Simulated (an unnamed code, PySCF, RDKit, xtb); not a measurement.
# Which structure has the formula CH5BClLiSi?, part 2 of 3

Only the formula CH5BClLiSi is given. Aim: find the structure of lowest free energy at 400 K, then its properties.

xtb, the unnamed code and PySCF; isolated molecules. Earlier steps stand in the parts before.

### 7 Ranking at PBE-D3(BJ)/def2-SVP

```
 label     spin  r2SCAN-D4/def2-SVP (kcal/mol)  PBE-D3(BJ)/def2-SVP, relaxed (kcal/mol)   time                                       note
c275ar  singlet                           -6.8                                      0.0   17 s                                           
 c275c  singlet                            0.0                                      0.0   22 s                     same minimum as c275ar
c250ar  singlet                           -5.1                                      1.7  9.9 s                                           
 c250a  singlet                            1.1                                      1.7   18 s                     same minimum as c250ar
 c833c  singlet                            3.4                                      4.0   22 s  rearranged to [Li]1[CH2][BH][SiH2][Cl]1 ‡
 c250c  singlet                            1.7                                      5.6   22 s
```

‡ marks the bonded skeleton alone, with all bonds drawn single: no Lewis structure was assigned that passes a check against the bond lengths.

c275ar: Bond lengths: C1–B2 1.483 Å, C1–Li4 2.175 Å, B2–Li4 2.173 Å, Cl3–Li4 2.282 Å, C1–Si5 1.825 Å, Cl3–Si5 2.225 Å, C1–H6 1.108 Å, B2–H7 1.254 Å, B2–H8 1.219 Å, Si5–H9 1.501 Å, Si5–H10 1.502 Å. Some angles: C1–B2–Li4 70.1°, B2–C1–Li4 70.0°, B2–C1–Si5 128.7°, Li4–C1–Si5 84.6°, C1–Li4–B2 39.9°, C1–Li4–Cl3 94.2°, B2–Li4–Cl3 122.6°, Li4–Cl3–Si5 73.8°, C1–Si5–Cl3 107.1°, C1–B2–H7 119.2°.

c275c: Bond lengths: C1–B2 1.483 Å, C1–Li4 2.175 Å, B2–Li4 2.173 Å, Cl3–Li4 2.281 Å, C1–Si5 1.825 Å, Cl3–Si5 2.225 Å, C1–H6 1.108 Å, B2–H7 1.219 Å, B2–H8 1.254 Å, Si5–H9 1.501 Å, Si5–H10 1.502 Å. Some angles: C1–B2–Li4 70.1°, B2–C1–Li4 70.0°, B2–C1–Si5 128.6°, Li4–C1–Si5 84.6°, C1–Li4–B2 39.9°, C1–Li4–Cl3 94.2°, B2–Li4–Cl3 122.6°, Li4–Cl3–Si5 73.8°, C1–Si5–Cl3 107.1°, C1–B2–H7 125.1°.

c250ar: Bond lengths: C1–B2 1.471 Å, B2–Cl3 1.899 Å, C1–Li4 2.139 Å, Cl3–Li4 2.294 Å, C1–Si5 1.848 Å, C1–H6 1.106 Å, Si5–H7 1.555 Å, Si5–H8 1.505 Å, Si5–H9 1.503 Å, B2–H10 1.213 Å. Some angles: C1–B2–Cl3 117.1°, B2–C1–Li4 77.0°, B2–C1–Si5 127.6°, Li4–C1–Si5 78.0°, B2–Cl3–Li4 66.0°, C1–Li4–Cl3 81.1°, C1–B2–H10 130.7°.

c250a: Bond lengths: C1–B2 1.471 Å, B2–Cl3 1.898 Å, C1–Li4 2.139 Å, Cl3–Li4 2.294 Å, C1–Si5 1.847 Å, C1–H6 1.106 Å, Si5–H7 1.555 Å, Si5–H8 1.505 Å, Si5–H9 1.503 Å, B2–H10 1.213 Å. Some angles: C1–B2–Cl3 117.1°, B2–C1–Li4 77.0°, B2–C1–Si5 127.6°, Li4–C1–Si5 78.0°, B2–Cl3–Li4 66.0°, C1–Li4–Cl3 81.1°, C1–B2–H10 130.7°.

### 8 Vibrations and thermal terms

The lowest few in one piece go on as finalists. Harmonic vibrations at PBE-D3(BJ)/def2-SVP test each finalist and give the zero-point energy and the thermal terms. The first, c275ar:

input.yaml

```yaml
crystal:
  periodic: [false, false, false]
  atoms:
    - {symbol: C, position_ang: [-0.003392, -1.176378, -0.271651]}
    - {symbol: B, position_ang: [1.160703, -0.558404, 0.408939]}
    - {symbol: Cl, position_ang: [-2.595172, 0.320173, 1.035866]}
    - {symbol: Li, position_ang: [-0.575793, -0.497418, 1.713785]}
    - {symbol: Si, position_ang: [-1.563861, -0.392781, -0.802362]}
    - {symbol: H, position_ang: [0.142910, -2.150692, -0.778459]}
    - {symbol: H, position_ang: [0.984300, 0.459873, 1.119965]}
    - {symbol: H, position_ang: [2.278119, -1.041700, 0.464207]}
    - {symbol: H, position_ang: [-2.558219, -1.320309, -1.439004]}
    - {symbol: H, position_ang: [-1.526883, 0.897713, -1.569396]}
basis:
  gaussian: {orbitals: def2-SVP}
hamiltonian: {xc: {name: PBE}, dispersion: d3bj}
phonons: {}
total_charge: 0
scf: {lower_state_search: off}
```

Launch:

```
dft run input.yaml --threads 2 --pin off --max-ram 4350MiB --events-out events.jsonl --progress --plain --runs-dir runs
```

The program printed, shortened:

```text
Warning: RAYON_NUM_THREADS=2 ignored (pool sized by the plan → 2); use --threads N
Functional definition: PBE
  name "PBE"
[...]
1129 factors; their error is unknown
[...]
mean field -22381.06455617 eV, -822.4889520087 hartree, gradient 1.8e-6 eV, S^2 0.000000; 0 other end points of the search recorded, 0 dependent functions left out
[...]
reference -22381.06463654 eV, -822.4889549624 hartree; 25, 25 occupied and 73, 73 virtual orbitals, 1129 factors
[...]
Atom 9 at    -1.526883     0.897713    -1.569396 Å, force     0.000178    -0.000137     0.000157 eV/Å
Dipole moment:    -0.262246    -0.092522     0.450503 e Å
Vibrations: 90.20 154.35 222.03 324.85 371.95 381.98 422.58 499.72 574.73 640.60 683.26 788.99 813.54 864.68 913.09 935.39 1066.38 1157.02 1325.61 2171.11 2182.05 2280.23 2538.53 3054.79 cm⁻¹, zero-point energy 1.516182 eV
Checks for a lower state left out: stability, starts, cluster_reference, orbital_swaps, neighbouring_geometries, increment
```

Wall time 59 s (2 threads of Arm Neoverse V2, shared host).

### 9 Zero-point energy and free-energy terms

At 400 K and 1 atm, ideal gas, rigid rotor and harmonic oscillator:

```
 label                             SMILES     spin  point group  lowest mode (cm⁻¹)  zero-point (kcal/mol)  G − E (kcal/mol)
c275ar  [H]1[BH]2[CH]3[SiH2][Cl][Li]123 ‡  singlet           C1                  90                   35.0               6.3
c250ar  [H]1[SiH2][CH]2[BH]3[Cl][Li]132 ‡  singlet           C1                  90                   34.6               6.2
 c833c        [Li]1[CH2][BH][SiH2][Cl]1 ‡  singlet           C1                  53                   35.3               5.8
 c250c   [SiH3][C]12[H][Li]13[Cl][BH]32 ‡  singlet           C1                 102                   34.2               5.0
```

Chiral structures get −RT ln 2 for their mirror image.

‡ marks the bonded skeleton alone, with all bonds drawn single: no Lewis structure was assigned that passes a check against the bond lengths.

### 10 The final energy

Single points at CCSD(T)/def2-SVP + MP2/def2-TZVPP - MP2/def2-SVP on the refined geometries decide the order.

c275ar, CCSD(T)/def2-SVP:

input.yaml: that of step 8 with these lines changed.

```diff
@@ -14,6 +14,6 @@
 basis:
-  gaussian: {orbitals: def2-SVP}
-hamiltonian: {xc: {name: PBE}, dispersion: d3bj}
-phonons: {}
-total_charge: 0
-scf: {lower_state_search: off}
+  gaussian:
+    orbitals: def2-SVP
+correlation:
+  method: ccsd_t
+  frozen_orbitals: {B: 1, H: 0, C: 1, Cl: 5, Li: 0, Si: 5}
```

Launch:

```
dft run input.yaml --threads 2 --pin off --max-ram 4350MiB --events-out events.jsonl --progress --plain --runs-dir runs
```

The program printed, shortened:

```text
Warning: RAYON_NUM_THREADS=2 ignored (pool sized by the plan → 2); use --threads N
Functional definition: HF
  name "HF"
[...]
1002 factors; integrals over basis functions are off by at most 1.2e-3 eV
[...]
mean field -22343.97571611 eV, -821.1259622763 hartree, gradient 2.0e-6 eV, S^2 0.000000; 0 other end points of the search recorded, 0 dependent functions left out
12 core orbitals not correlated: weight in the atoms' cores, before any rotation towards them, 1.000 or more for the frozen orbitals, at most 0.000 for the correlated occupied ones
reference -22343.97571611 eV, -821.1259622763 hartree; 13, 13 occupied and 73, 73 virtual orbitals, 1002 factors
second order -12.87317679 eV of doubles, -0.00000000 eV of singles
cycle   1  -13.84653367 eV  change   -9.7e-1 eV  update   8.7e-2
[...]
cycle   9  -14.31263073 eV  change    1.4e-5 eV  update   3.0e-5
perturbative correction -0.43847971 eV, -0.0161138322 hartree
Total energy: -22358.72682655 eV, -821.6680555864 hartree
```

It took 3.9 s on 2 threads of Arm Neoverse V2, shared host.

### 11 c275ar at MP2/def2-TZVPP

input.yaml: that of step 10 with these lines changed.

```diff
@@ -1 +1,4 @@
+basis:
+  gaussian:
+    orbitals: def2-TZVPP
 crystal:
@@ -13,7 +16,4 @@
     - {symbol: H, position_ang: [-1.526883, 0.897713, -1.569396]}
-basis:
-  gaussian:
-    orbitals: def2-SVP
 correlation:
-  method: ccsd_t
+  method: mp2
   frozen_orbitals: {B: 1, H: 0, C: 1, Cl: 5, Li: 0, Si: 5}
```

Launch:

```
dft run input.yaml --threads 2 --pin off --max-ram 4350MiB --events-out events.jsonl --progress --plain --runs-dir runs
```

The program printed, shortened:

```text
Warning: RAYON_NUM_THREADS=2 ignored (pool sized by the plan → 2); use --threads N
[... 2 set-up lines as earlier in the session ...]
[...]
1401 factors; integrals over basis functions are off by at most 9.8e-4 eV
[...]
mean field -22353.09341662 eV, -821.4610315897 hartree, gradient 2.3e-6 eV, S^2 0.000000; 0 other end points of the search recorded, 0 dependent functions left out
12 core orbitals not correlated: weight in the atoms' cores, before any rotation towards them, 1.000 or more for the frozen orbitals, at most 0.000 for the correlated occupied ones
reference -22353.09341662 eV, -821.4610315897 hartree; 13, 13 occupied and 210, 210 virtual orbitals, 1401 factors
second order -17.38862592 eV of doubles, -0.00000000 eV of singles
Total energy: -22370.48204253 eV, -822.1000518058 hartree
```

Wall time 3.9 s (2 threads of Arm Neoverse V2, shared host).

### 12 c250ar at CCSD(T)/def2-SVP

input.yaml

```yaml
crystal:
  periodic: [false, false, false]
  atoms:
    - {symbol: C, position_ang: [-0.991168, -0.531395, -0.372140]}
    - {symbol: B, position_ang: [-0.978643, -1.295071, -1.629153]}
    - {symbol: Cl, position_ang: [-2.659662, -1.812681, -2.343715]}
    - {symbol: Li, position_ang: [-2.519956, -1.994194, -0.061030]}
    - {symbol: Si, position_ang: [-2.368074, 0.493262, 0.311636]}
    - {symbol: H, position_ang: [-0.004267, -0.336428, 0.086929]}
    - {symbol: H, position_ang: [-3.525634, -0.486530, 0.653959]}
    - {symbol: H, position_ang: [-3.035378, 1.499522, -0.586845]}
    - {symbol: H, position_ang: [-2.029840, 1.140093, 1.625666]}
    - {symbol: H, position_ang: [-0.058481, -1.791790, -2.243794]}
basis:
  gaussian:
    orbitals: def2-SVP
correlation:
  method: ccsd_t
  frozen_orbitals: {B: 1, H: 0, C: 1, Cl: 5, Li: 0, Si: 5}
```

Launch:

```
dft run input.yaml --threads 2 --pin off --max-ram 4350MiB --events-out events.jsonl --progress --plain --runs-dir runs
```

The program printed, shortened:

```text
Warning: RAYON_NUM_THREADS=2 ignored (pool sized by the plan → 2); use --threads N
[... 2 set-up lines as earlier in the session ...]
[...]
1002 factors; integrals over basis functions are off by at most 1.1e-3 eV
[...]
mean field -22343.84114427 eV, -821.1210168524 hartree, gradient 2.3e-6 eV, S^2 0.000000; 0 other end points of the search recorded, 0 dependent functions left out
12 core orbitals not correlated: weight in the atoms' cores, before any rotation towards them, 1.000 or more for the frozen orbitals, at most 0.000 for the correlated occupied ones
reference -22343.84114427 eV, -821.1210168524 hartree; 13, 13 occupied and 73, 73 virtual orbitals, 1002 factors
second order -12.95390081 eV of doubles, -0.00000000 eV of singles
cycle   1  -13.90907572 eV  change   -9.6e-1 eV  update   8.9e-2
[...]
cycle   9  -14.38504180 eV  change    4.7e-6 eV  update   1.9e-5
perturbative correction -0.44909114 eV, -0.0165037950 hartree
Total energy: -22358.67527721 eV, -821.6661611830 hartree
```

Run time: 4.2 s. Hardware: 2 threads of Arm Neoverse V2, shared host.

### 13 Putting it together

Energies in kcal/mol from c275ar; G adds the thermal terms to the CCSD(T)/def2-SVP + MP2/def2-TZVPP - MP2/def2-SVP energy.

```
 label                             SMILES     spin  PBE-D3(BJ)/def2-SVP  HF/def2-SVP  MP2/def2-SVP  CCSD(T)/def2-SVP + MP2/def2-TZVPP - MP2/def2-SVP    G  share at equilibrium     T1
c275ar  [H]1[BH]2[CH]3[SiH2][Cl][Li]123 ‡  singlet                  0.0          0.0           0.0                                               0.0  0.0                97.4 %  0.013
c250ar  [H]1[SiH2][CH]2[BH]3[Cl][Li]132 ‡  singlet                  1.7          3.1           1.2                                               3.0  3.0                 2.4 %  0.012
 c250c   [SiH3][C]12[H][Li]13[Cl][BH]32 ‡  singlet                  5.6          4.3           3.7                                               6.1  4.9                 0.2 %  0.012
 c833c        [Li]1[CH2][BH][SiH2][Cl]1 ‡  singlet                  4.0          8.7           6.5                                               6.4  5.9                 0.1 %  0.013
```

‡ marks the bonded skeleton alone, with all bonds drawn single: no Lewis structure was assigned that passes a check against the bond lengths.

Lowest found: c275ar, `[H]1[BH]2[CH]3[SiH2][Cl][Li]123` ‡, a singlet of point group C1. Bond lengths: C1–B2 1.483 Å, C1–Li4 2.175 Å, B2–Li4 2.173 Å, Cl3–Li4 2.282 Å, C1–Si5 1.825 Å, Cl3–Si5 2.225 Å, C1–H6 1.108 Å, B2–H7 1.254 Å, B2–H8 1.219 Å, Si5–H9 1.501 Å, Si5–H10 1.502 Å. Some angles: C1–B2–Li4 70.1°, B2–C1–Li4 70.0°, B2–C1–Si5 128.7°, Li4–C1–Si5 84.6°, C1–Li4–B2 39.9°, C1–Li4–Cl3 94.2°, B2–Li4–Cl3 122.6°, Li4–Cl3–Si5 73.8°, C1–Si5–Cl3 107.1°, C1–B2–H7 119.2°.

```xyz
10

C    -0.0034   -1.1764   -0.2717
B     1.1607   -0.5584    0.4089
Cl   -2.5952    0.3202    1.0359
Li   -0.5758   -0.4974    1.7138
Si   -1.5639   -0.3928   -0.8024
H     0.1429   -2.1507   -0.7785
H     0.9843    0.4599    1.1200
H     2.2781   -1.0417    0.4642
H    -2.5582   -1.3203   -1.4390
H    -1.5269    0.8977   -1.5694
```

‡ marks the bonded skeleton alone, with all bonds drawn single: no Lewis structure was assigned that passes a check against the bond lengths.

### 14 Density, orbitals and dipole (PBE0/def2-TZVPD)

input.yaml

```yaml
crystal:
  periodic: [false, false, false]
  atoms:
    - {symbol: C, position_ang: [-0.003392, -1.176378, -0.271651]}
    - {symbol: B, position_ang: [1.160703, -0.558404, 0.408939]}
    - {symbol: Cl, position_ang: [-2.595172, 0.320173, 1.035866]}
    - {symbol: Li, position_ang: [-0.575793, -0.497418, 1.713785]}
    - {symbol: Si, position_ang: [-1.563861, -0.392781, -0.802362]}
    - {symbol: H, position_ang: [0.142910, -2.150692, -0.778459]}
    - {symbol: H, position_ang: [0.984300, 0.459873, 1.119965]}
    - {symbol: H, position_ang: [2.278119, -1.041700, 0.464207]}
    - {symbol: H, position_ang: [-2.558219, -1.320309, -1.439004]}
    - {symbol: H, position_ang: [-1.526883, 0.897713, -1.569396]}
basis:
  gaussian: {orbitals: def2-TZVPD}
output: {forces: true, orbitals: {seedname: orbitals}}
hamiltonian: {xc: {name: PBE0}}
```

Launch:

```
dft run input.yaml --threads 2 --pin off --max-ram 4350MiB --events-out events.jsonl --progress --plain --runs-dir runs
```

The program printed, shortened:

```text
Warning: RAYON_NUM_THREADS=2 ignored (pool sized by the plan → 2); use --threads N
Functional definition: PBE0
  name "PBE0"
[...]
1363 factors; their error is unknown
[...]
mean field -22392.65564238 eV, -822.9149165702 hartree, gradient 1.5e-5 eV, S^2 0.000000; 0 other end points of the search recorded, 0 dependent functions left out
[...]
reference -22392.65569613 eV, -822.9149185454 hartree; 25, 25 occupied and 200, 200 virtual orbitals, 1363 factors
[...]
Atom 5 at     0.142910    -2.150692    -0.778459 Å, force    -0.079580     0.473697     0.253767 eV/Å
Atom 6 at     0.984300     0.459873     1.119965 Å, force     0.064463    -0.279396    -0.218568 eV/Å
Atom 7 at     2.278119    -1.041700     0.464207 Å, force    -0.420010     0.188610    -0.028938 eV/Å
Atom 8 at    -2.558219    -1.320309    -1.439004 Å, force     0.208954     0.208628     0.163121 eV/Å
Atom 9 at    -1.526883     0.897713    -1.569396 Å, force    -0.014102    -0.281695     0.186491 eV/Å
Dipole moment:    -0.230172    -0.073512     0.467803 e Å
```

Wall time 6.6 s (2 threads of Arm Neoverse V2, shared host); peak memory 0.64 GiB.

### 15 Frequencies after a tight-binding relaxation (GFN2-xTB)

start.xyz

```xyz
10
c275ar
C     -0.003392    -1.176378    -0.271651
B      1.160703    -0.558404     0.408939
Cl    -2.595172     0.320173     1.035866
Li    -0.575793    -0.497418     1.713785
Si    -1.563861    -0.392781    -0.802362
H      0.142910    -2.150692    -0.778459
H      0.984300     0.459873     1.119965
H      2.278119    -1.041700     0.464207
H     -2.558219    -1.320309    -1.439004
H     -1.526883     0.897713    -1.569396
```

Launch:

```
xtb start.xyz --gfn 2 --ohess tight
```

The program printed, shortened:

```text
[...]
         ::                     SUMMARY                     ::
         :::::::::::::::::::::::::::::::::::::::::::::::::::::
         :: total energy             -12.510694507401 Eh    ::
         :: gradient norm              0.000140158350 Eh/a0 ::
         :: HOMO-LUMO gap              3.255220756900 eV    ::
         ::.................................................::
         :: SCC energy               -12.618632649228 Eh    ::
         :: -> isotropic ES            0.070719814454 Eh    ::
         :: -> anisotropic ES          0.006344007508 Eh    ::
         :: -> anisotropic XC         -0.005114230226 Eh    ::
         :: -> dispersion             -0.006749899219 Eh    ::
         :: repulsion energy           0.107938141826 Eh    ::
         :: add. restraining           0.000000000000 Eh    ::
         :: total charge               0.000000000000 e     ::
         :::::::::::::::::::::::::::::::::::::::::::::::::::::
[...]
          | TOTAL ENERGY              -12.510694507402 Eh   |
          | TOTAL ENTHALPY            -12.448505552128 Eh   |
          | TOTAL FREE ENERGY         -12.488345156232 Eh   |
          | GRADIENT NORM               0.000139965702 Eh/α |
[...]
```

(Part 2 of 3 ends here.)
